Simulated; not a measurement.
# ZnIn15P16: the cost of one run

Program: an electronic-structure code. Level of theory: DFT LDA, scalar-relativistic, plane waves, PAW. These are calculated values, not measurements.

6 further runs of the same task are left out: 6 set aside as unsound or not needed.

**1. The starting structure**

The structure is cubic, space group Fd-3m (No. 227). Conventional cell: a = 5.402 Å, b = 5.402 Å, c = 5.402 Å, α = 90.00°, β = 90.00°, γ = 90.00°. Around Si (site symmetry -43m) lie 4 Si at 2.34 Å.

As a file:

```
Si
1.0
     0.00000    2.70097    2.70097
     2.70097    0.00000    2.70097
     2.70097    2.70097    0.00000
Si
2
Cartesian
  4.0515 4.0515 4.0515
  2.7010 2.7010 2.7010
```

It goes back to an entry of the Materials Project.

This cell was relaxed beforehand with the same method: volume 19.70 Å³/atom, gap on the mesh 0.44 eV.

The host's static dielectric tensor, from an earlier linear-response run, has a mean of 15.08.

The perfect supercell (rows 1 1 -3; -3 1 1; 1 1 1 in vectors of this cell) comes from an earlier run at this level (32 atoms, E(σ→0) -19476.7422 eV, gap 0.58 eV on its own mesh).

**2. Setting up the defect**

The atom at (0.250, 0.000, 0.750) of the supercell is replaced. A small random displacement (spread 0.06 Å) lets the symmetry of the site break.

**3. Charge state 0**

File input.yaml:

```yaml
crystal:
  lattice:
    - [-5.9597880371, -5.9597880371, 5.9597880371]
    - [5.9597880371, -5.9597880371, -5.9597880371]
    - [5.9597880371, 5.9597880371, 5.9597880371]
  atoms:
    - { symbol: Zn, position: [0.2628739067, 0.0116335929, 0.7622738215], spin: 0.2 }
    - { symbol: In, position: [0.0, 0.0, 0.0] }
    - { symbol: In, position: [0.5, 0.75, 0.75] }
    - { symbol: In, position: [0.25, 0.75, 0.0] }
    - { symbol: In, position: [0.0, 0.75, 0.25] }
    - { symbol: In, position: [0.75, 0.0, 0.25] }
    - { symbol: In, position: [0.5, 0.0, 0.5] }
    - { symbol: In, position: [0.0, 0.25, 0.75] }
    - { symbol: In, position: [0.75, 0.5, 0.75] }
    - { symbol: In, position: [0.5, 0.5, 0.0] }
    - { symbol: In, position: [0.25, 0.5, 0.25] }
    - { symbol: In, position: [0.0, 0.5, 0.5] }
    - { symbol: In, position: [0.75, 0.75, 0.5] }
    - { symbol: In, position: [0.75, 0.25, 0.0] }
    - { symbol: In, position: [0.5, 0.25, 0.25] }
    - { symbol: In, position: [0.25, 0.25, 0.5] }
    - { symbol: P, position: [0.2465430606, 0.7506310027, 0.7459636746], spin: 0.2 }
    - { symbol: P, position: [0.0, 0.75, 1.0] }
    - { symbol: P, position: [0.5, 0.5, 0.75] }
    - { symbol: P, position: [0.25, 0.5, 1.0] }
    - { symbol: P, position: [0.0, 0.5, 0.25] }
    - { symbol: P, position: [0.75, 0.75, 0.25] }
    - { symbol: P, position: [0.5, 0.75, 0.5] }
    - { symbol: P, position: [-0.0115165044, -0.0123521766, 0.7337135635], spin: 0.2 }
    - { symbol: P, position: [0.75, 0.25, 0.75] }
    - { symbol: P, position: [0.5046504945, 0.2558110039, 1.0036012623], spin: 0.2 }
    - { symbol: P, position: [0.25, 0.25, 0.25] }
    - { symbol: P, position: [0.0, 0.25, 0.5] }
    - { symbol: P, position: [0.75, 0.5, 0.5] }
    - { symbol: P, position: [0.75, 0.0, 1.0] }
    - { symbol: P, position: [0.5, 0.0, 0.25] }
    - { symbol: P, position: [0.2553875066, 0.0174652637, 0.5168342047], spin: 0.2 }
  host:
    lattice:
      - [0.0, 2.9798940186, 2.9798940186]
      - [2.9798940186, 0.0, 2.9798940186]
      - [2.9798940186, 2.9798940186, 0.0]
    atoms:
      - { symbol: In, position: [0.0, 0.0, 0.0] }
      - { symbol: P, position: [0.75, 0.75, 0.75] }
basis:
  ecutwfc: 420
  xc_grid: 2
kpoints:
  mp_grid: { grid: [2, 2, 2], shift: [0.5, 0.5, 0.5] }
hamiltonian:
  xc: pbe
scf:
  occupations: { method: gaussian, width: 0.02 }
output:
  forces: true
  stress: false
  eigenvalues: true
  populations: true
  charged_corrections:
    defect_position: [0.25, 0.0, 0.75]
    epsilon: [[15.0787, 0.0, 0.0], [0.0, 15.0787, 0.0], [0.0, 0.0, 15.0787]]
  write_density: true
  write_potential: true
  elf: true
  volumetric_format: npy
magnetization:
  spin_polarized: true
relax:
  adjacent_minimum: "off"
  f_tol: 0.025
  max_steps: 45
```

Run with:

```sh
$ dft run input.yaml --threads 4 --pin off --max-ram 8192MiB --backend cpu --events-out ev --progress --plain --runs-dir out
```

**Question.** How long does this run take on 4 threads of Intel Xeon at 2.10GHz (Emerald Rapids), shared host, and how much memory does it need?

About 5.6 min, with a peak of 3.2 GiB.
